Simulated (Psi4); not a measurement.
# BH2SClO (SMILES OB(S)Cl) at revPBE/def2-SVPD, part 2 of 2

Psi4 1.11. Earlier steps stand in the parts before.

**3. The doublet anion**

Input file job.inp:

```
memory 1.6 GB

molecule {
  -1 2
  O      0.301700     0.908000    -0.627200
  B     -0.232300    -0.218400    -0.112900
  S      0.333000    -0.896100     1.455800
  Cl    -1.520700    -1.084000    -0.964300
  H     -0.088300     1.162600    -1.468700
  H      1.248600     0.063900     1.671200
  symmetry c1
  no_reorient
  no_com
}

set basis def2-SVPD
set reference uks
set puream true
set e_convergence 1e-09
set d_convergence 1e-08
set scf_type pk
set dft_radial_points 99
set dft_spherical_points 590
set maxiter 200

e_tot, wfn = gradient("revpbe", return_wfn=True)
oeprop(wfn, "MAYER_INDICES", "WIBERG_LOWDIN_INDICES", "LOWDIN_CHARGES", title="REVPBE")
```

Command:

```console
$ psi4 -n 1 job.inp job.out
```

job.out:

```text
Psi4 1.11 release

gradient() will perform analytic gradient computation.

   => Loading Basis Set <=

    Name: DEF2-SVPD
    Role: ORBITAL
    Keyword: BASIS

         ---------------------------------------------------------
                                   SCF
                              UKS Reference
                        1 Threads,   1525 MiB Core
         ---------------------------------------------------------

  ==> Geometry <==

    Molecular point group: c1
    Full point group: C1

    Geometry (in Angstrom), charge = -1, multiplicity = 2:

       Center              X                  Y                   Z               Mass
    ------------   -----------------  -----------------  -----------------  -----------------
         O            0.301700000000     0.908000000000    -0.627200000000    15.994914619570
         B           -0.232300000000    -0.218400000000    -0.112900000000    11.009305360000
         S            0.333000000000    -0.896100000000     1.455800000000    31.972071174400
         CL          -1.520700000000    -1.084000000000    -0.964300000000    34.968852682000
         H           -0.088300000000     1.162600000000    -1.468700000000     1.007825032230
         H            1.248600000000     0.063900000000     1.671200000000     1.007825032230

  Running in c1 symmetry.

  Rotational constants: A =      0.15640  B =      0.09699  C =      0.05987 [cm^-1]
  Rotational constants: A =   4688.69864  B =   2907.69871  C =   1794.86955 [MHz]
  Nuclear repulsion =  185.660834831533862

  Charge       = -1
  Multiplicity = 2
  Electrons    = 49
  Nalpha       = 25
  Nbeta        = 24

  ==> Algorithm <==

  SCF Algorithm Type is PK.
  DIIS enabled.
  MOM disabled.
  Fractional occupation disabled.
  Guess Type is SAD.
  Energy threshold   = 1.00e-09
  Density threshold  = 1.00e-08
  Integral threshold = 1.00e-12

  ==> Primary Basis <==

  Basis Set: DEF2-SVPD
    Blend: DEF2-SVPD
    Number of shells: 47
    Number of basis functions: 113
    Number of Cartesian functions: 121
    Spherical Harmonics?: true
    Max angular momentum: 2

  ==> DFT Potential <==

   => LibXC <=

    Version 7.1.2

   => Composite Functional: REVPBE <=

    revPBE GGA Exchange-Correlation Functional

    Deriv               =              1
    GGA                 =           TRUE
    Meta                =          FALSE

    Exchange Hybrid     =          FALSE
    MP2 Hybrid          =          FALSE

   => Exchange Functionals <=

    1.0000   XC_GGA_X_PBE_R

   => Correlation Functionals <=

    1.0000     XC_GGA_C_PBE

   => LibXC Density Thresholds  <==

    XC_GGA_C_PBE:  1.00E-12
    XC_GGA_X_PBE_R:  1.00E-15

   => Molecular Quadrature <=

    Radial Scheme          =       TREUTLER
    Pruning Scheme         =           NONE
    Nuclear Scheme         =       TREUTLER

    Blocking Scheme        =         OCTREE
    BS radius alpha        =              1
    Pruning alpha          =              1
    Radial Points          =             99
    Spherical Points       =            590
    Total Points           =         336418
    Total Blocks           =           2497
    Max Points             =            256
    Max Functions          =            111
    Weights Tolerance      =       1.00E-15

  ==> Integral Setup <==

  Using in-core PK algorithm.
   Calculation information:
      Number of atoms:                   6
      Number of AO shells:              47
      Number of primitives:             83
      Number of atomic orbitals:       121
      Number of basis functions:       113

      Integral cutoff                 1.00e-12
      Number of threads:                 1

  Performing in-core PK
  Using 41492922 doubles for integral storage.
  We computed 602088 shell quartets total.
  Whereas there are 636756 unique shell quartets.

  ==> DiskJK: Disk-Based J/K Matrices <==

    J tasked:                  Yes
    K tasked:                   No
    wK tasked:                  No
    Memory [MiB]:             1029
    Schwarz Cutoff:          1E-12

  Cached 11.1% of DFT collocation blocks in 0.105 [GiB].

  Minimum eigenvalue in the overlap matrix is 3.1109762957E-04.
  Reciprocal condition number of the overlap matrix is 3.8368026597E-05.
    Using symmetric orthogonalization.

  ==> Pre-Iterations <==

  SCF Guess: Superposition of Atomic Densities via on-the-fly atomic UHF (no occupation information).

   -------------------------
    Irrep   Nso     Nmo
   -------------------------
     A        113     113
   -------------------------
    Total     113     113
   -------------------------

  ==> Iterations <==

                        Total Energy        Delta E     RMS |[F,P]|

   @UKS iter SAD:  -959.10102857268669   -9.59101e+02   0.00000e+00
   @UKS iter   1:  -958.73719803962592    3.63831e-01   8.51611e-03 ADIIS/DIIS
   @UKS iter   2:  -951.71250880146260    7.02469e+00   2.54878e-02 ADIIS/DIIS
   @UKS iter   3:  -959.09198296426189   -7.37947e+00   4.15711e-03 ADIIS/DIIS
   @UKS iter   4:  -959.07982864618498    1.21543e-02   5.01890e-03 ADIIS/DIIS
   @UKS iter   5:  -959.25280015066494   -1.72972e-01   6.00303e-04 ADIIS/DIIS
   @UKS iter   6:  -959.25631276039292   -3.51261e-03   4.19504e-04 ADIIS/DIIS
   @UKS iter   7:  -959.25770603728984   -1.39328e-03   1.06794e-04 ADIIS/DIIS
   @UKS iter   8:  -959.25780527581787   -9.92385e-05   4.12670e-05 DIIS
   @UKS iter   9:  -959.25781581392334   -1.05381e-05   2.70093e-05 DIIS
   @UKS iter  10:  -959.25782378319707   -7.96927e-06   9.68043e-06 DIIS
   @UKS iter  11:  -959.25782500538878   -1.22219e-06   3.29150e-06 DIIS
   @UKS iter  12:  -959.25782516723950   -1.61851e-07   9.66649e-07 DIIS
   @UKS iter  13:  -959.25782519596999   -2.87305e-08   2.58312e-07 DIIS
   @UKS iter  14:  -959.25782519896359   -2.99360e-09   1.77959e-07 DIIS
   @UKS iter  15:  -959.25782519979782   -8.34234e-10   8.26200e-08 DIIS
   @UKS iter  16:  -959.25782519994470   -1.46883e-10   3.80197e-08 DIIS
   @UKS iter  17:  -959.25782519999314   -4.84306e-11   5.97107e-09 DIIS
  Energy and wave function converged.
[... 8 lines left out ...]
   @Spin Contamination Metric:   1.279991629E-04
   @S^2 Expected:                7.500000000E-01
   @S^2 Observed:                7.501279992E-01
   @S   Expected:                5.000000000E-01
   @S   Observed:                5.000000000E-01
[... 38 lines left out ...]
    Final Occupation by Irrep:
[... 6 lines left out ...]
  @UKS Final Energy:  -959.25782519999314
[... 3 lines left out ...]
    Nuclear Repulsion Energy =            185.6608348315338617
    One-Electron Energy =               -1699.0402563588836529
    Two-Electron Energy =                 621.3583748264081805
    DFT Exchange-Correlation Energy =     -67.2367784990516242
    Empirical Dispersion Energy =           0.0000000000000000
    VV10 Nonlocal Energy =                  0.0000000000000000
    Total Energy =                       -959.2578251999931354
[... 23 lines left out ...]
 Dipole X            :         34.5153207          -34.2257747            0.2895460
 Dipole Y            :         48.1457340          -47.9368716            0.2088624
 Dipole Z            :         -2.6416791            2.8725727            0.2308936
[... 92 lines left out ...]
    Weights Tolerance      =       1.00E-15
[... 11 lines left out ...]
	total time  =         13 seconds =       0.22 minutes

Properties will be evaluated at   0.000000,   0.000000,   0.000000 [a0]

Properties computed using the REVPBE density matrix

  Lowdin Charges: (a.u.)
   Center  Symbol    Alpha    Beta     Spin     Total
       1     O     4.17471  4.02751  0.14720 -0.20222
       2     B     3.29879  2.81818  0.48061 -1.11697
       3     S     7.86097  7.70897  0.15199  0.43006
       4    CL     8.43783  8.33800  0.09983  0.22417
       5     H     0.59407  0.51333  0.08074 -0.10740
       6     H     0.63364  0.59400  0.03964 -0.22764

  Total alpha = 25.00000, Total beta = 24.00000, Total charge = -1.00000

  Mayer Bond Indices:

  Total Bond Index:
  Irrep: 1 Size: 6 x 6

                 1                   2                   3                   4                   5

    1     0.00000000000000   -21.65062713616496     7.03650223463196     5.28578240629860    -0.12348498949747
    2   -21.65062713616496     0.00000000000000   -19.84435184639120   -14.69594163619456     2.88896736335303
    3     7.03650223463196   -19.84435184639120     0.00000000000000     4.80612553948623    -0.81373426361483
    4     5.28578240629860   -14.69594163619456     4.80612553948623     0.00000000000000    -0.60876761009700
    5    -0.12348498949747     2.88896736335303    -0.81373426361483    -0.60876761009700     0.00000000000000
    6    -0.04708219630961     0.17942513932742     0.85990848069239     0.00229090877161     0.00396856807026

                 6

    1    -0.04708219630961
    2     0.17942513932742
    3     0.85990848069239
    4     0.00229090877161
    5     0.00396856807026
    6     0.00000000000000

  Alpha Contribution:
  Irrep: 1 Size: 6 x 6

                 1                   2                   3                   4                   5

    1     0.00000000000000   -22.20650726484038     6.96743394426564     5.21583367883041    -0.59545139174983
    2   -22.20650726484038     0.00000000000000   -20.33383113462351   -14.98864312108186     2.86664270141360
    3     6.96743394426564   -20.33383113462351     0.00000000000000     4.73360087283814    -0.81226235615933
    4     5.21583367883041   -14.98864312108186     4.73360087283814     0.00000000000000    -0.64505315911656
    5    -0.59545139174983     2.86664270141360    -0.81226235615933    -0.64505315911656     0.00000000000000
    6    -0.06319674947846     0.15139407812214     0.41866989306426    -0.00271789345025     0.00626488400776

                 6

    1    -0.06319674947846
    2     0.15139407812214
    3     0.41866989306426
    4    -0.00271789345025
    5     0.00626488400776
    6     0.00000000000000

  Beta Contribution:
  Irrep: 1 Size: 6 x 6

                 1                   2                   3                   4                   5

    1     0.00000000000000     0.55588012867540     0.06906829036632     0.06994872746818     0.47196640225236
    2     0.55588012867540     0.00000000000000     0.48947928823229     0.29270148488732     0.02232466193943
    3     0.06906829036632     0.48947928823229     0.00000000000000     0.07252466664808    -0.00147190745550
    4     0.06994872746818     0.29270148488732     0.07252466664808     0.00000000000000     0.03628554901956
    5     0.47196640225236     0.02232466193943    -0.00147190745550     0.03628554901956     0.00000000000000
    6     0.01611455316886     0.02803106120528     0.44123858762813     0.00500880222186    -0.00229631593750

                 6

    1     0.01611455316886
    2     0.02803106120528
    3     0.44123858762813
    4     0.00500880222186
    5    -0.00229631593750
    6     0.00000000000000

  Atomic Valences:

 #  #
 Irrep: 1
      1:   -9.498909681041487
      2:  -53.122528116070278
      3:   -7.955549855195444
      4:   -5.210510391735124
      5:    1.346949068213995
      6:    0.998510900552071

  Wiberg Bond Indices using Orthogonal Lowdin Orbitals:

  Total Bond Index:
  Irrep: 1 Size: 6 x 6

                 1                   2                   3                   4                   5

    1     0.00000000000000     1.83196985002794     0.39568377811790     0.39406279628203     1.31044407465481
    2     1.83196985002794     0.00000000000000     1.81174838151814     1.95140408078491     0.25041010609938
    3     0.39568377811790     1.81174838151814     0.00000000000000     0.39358682704545     0.04570865909344
    4     0.39406279628203     1.95140408078491     0.39358682704545     0.00000000000000     0.09196490695895
    5     1.31044407465481     0.25041010609938     0.04570865909344     0.09196490695895     0.00000000000000
    6     0.06970776545373     0.26049113626087     1.36409471048434     0.04330086355490     0.00874029813835

                 6

    1     0.06970776545373
    2     0.26049113626087
    3     1.36409471048434
    4     0.04330086355490
    5     0.00874029813835
    6     0.00000000000000

  Alpha Contribution:
  Irrep: 1 Size: 6 x 6

                 1                   2                   3                   4                   5

    1     0.00000000000000     0.97172379887775     0.22148614433083     0.21413547387850     0.67090637082015
    2     0.97172379887775     0.00000000000000     0.97655642482235     1.01780392444234     0.15555028290807
    3     0.22148614433083     0.97655642482235     0.00000000000000     0.21124484759272     0.03304007623217
    4     0.21413547387850     1.01780392444234     0.21124484759272     0.00000000000000     0.05537166524916
    5     0.67090637082015     0.15555028290807     0.03304007623217     0.05537166524916     0.00000000000000
    6     0.04220454511623     0.14379238168927     0.68700524681951     0.02592505304423     0.00749306745035

                 6

    1     0.04220454511623
    2     0.14379238168927
    3     0.68700524681951
    4     0.02592505304423
    5     0.00749306745035
    6     0.00000000000000

  Beta Contribution:
  Irrep: 1 Size: 6 x 6

                 1                   2                   3                   4                   5

    1     0.00000000000000     0.86024605115019     0.17419763378707     0.17992732240353     0.63953770383466
    2     0.86024605115019     0.00000000000000     0.83519195669580     0.93360015634256     0.09485982319131
    3     0.17419763378707     0.83519195669580     0.00000000000000     0.18234197945273     0.01266858286127
    4     0.17992732240353     0.93360015634256     0.18234197945273     0.00000000000000     0.03659324170979
    5     0.63953770383466     0.09485982319131     0.01266858286127     0.03659324170979     0.00000000000000
    6     0.02750322033749     0.11669875457159     0.67708946366482     0.01737581051067     0.00124723068800

                 6

    1     0.02750322033749
    2     0.11669875457159
    3     0.67708946366482
    4     0.01737581051067
    5     0.00124723068800
    6     0.00000000000000

  Atomic Valences:

 #  #
 Irrep: 1
      1:    4.001868264536404
      2:    6.106023554691235
      3:    4.010822356259272
      4:    2.874319474626234
      5:    1.707268044944926
      6:    1.746334773892180

    Psi4 run time: 0:01:02.49
```

Run time: 64 s. Hardware: 1 thread of Intel Xeon Platinum 8259CL at 2.50GHz (Skylake/Cascade Lake), shared host; peak memory 0.65 GiB.

**4. What came out**

The summary covers parts 1 to 2.

At revPBE/def2-SVPD:

```
                                         quantity          value
                    singlet BH2SClO: total energy  -959.28472 Eh
                   singlet BH2SClO: dipole moment         1.62 D
                     singlet BH2SClO: HOMO energy       -6.76 eV
                     singlet BH2SClO: LUMO energy       -1.12 eV
                   singlet BH2SClO: HOMO–LUMO gap        5.64 eV
        singlet BH2SClO: largest force on an atom     0.756 eV/Å
                      doublet anion: total energy  -959.25783 Eh
doublet anion: HOMO energy (highest over α and β)        2.15 eV
 doublet anion: LUMO energy (lowest over α and β)        2.47 eV
                              doublet anion: ⟨S²⟩          0.750
          doublet anion: largest force on an atom     1.269 eV/Å
vertical electron affinity (to the doublet anion)      -0.732 eV
```

In words: The anion lies 0.73 eV (70.6 kJ/mol) above the neutral: the electron isn't bound at this level, and such a value depends on the basis. The largest force (singlet BH2SClO) is 0.76 eV/Å: the shape isn't a stationary point for this species at this level. The HOMO (doublet anion) lies at positive energy, 2.15 eV, as semi-local functionals often give for anions; only total energies tell whether the electron is bound.
